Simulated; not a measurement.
**ScHg: a trigonal deformation path and further scans**

Method: DFT LDA, scalar-relativistic, plane waves, PAW.

**1. The system as given**

The structure is cubic, space group Pm-3m (No. 221). Conventional cell: a = 3.480 Å, b = 3.480 Å, c = 3.480 Å, α = 90.00°, β = 90.00°, γ = 90.00°. Sc (site symmetry m-3m) is surrounded by 8 Hg at 3.01 Å. Around Hg (site symmetry m-3m) lie 8 Sc at 3.01 Å.

Coordinates:

```
Sc Hg
1.0
     3.48000    0.00000    0.00000
     0.00000    3.48000    0.00000
     0.00000    0.00000    3.48000
Sc Hg
1 1
Cartesian
  1.7400 1.7400 1.7400
  0.0000 0.0000 0.0000
```

The structure comes from the Crystallography Open Database.

**2. Quick check of gap, pressure and forces**

Contents of input.yaml:

```yaml
crystal:
  lattice:
    - [3.48, 0.0, 0.0]
    - [0.0, 3.48, 0.0]
    - [0.0, 0.0, 3.48]
  atoms:
    - { symbol: Sc, position: [0.5, 0.5, 0.5] }
    - { symbol: Hg, position: [0.0, 0.0, 0.0] }
basis:
  ecutwfc: 420
kpoints:
  mp_grid: { grid: [6, 6, 6] }
hamiltonian:
  xc: lda
scf:
  occupations: { method: gaussian, width: 0.1 }
output:
  forces: true
  stress: true
  eigenvalues: true
```

The run is started by

```
> dft run input.yaml --threads 1 --pin off --max-ram 1228MiB --backend cpu --events-out ev --progress --plain --runs-dir out
```

**Question.** How long does this run take on 1 thread of an x86-64 CPU, shared host, and how much memory does it need?

About 1.4 s, with a peak of 0.33 GiB.
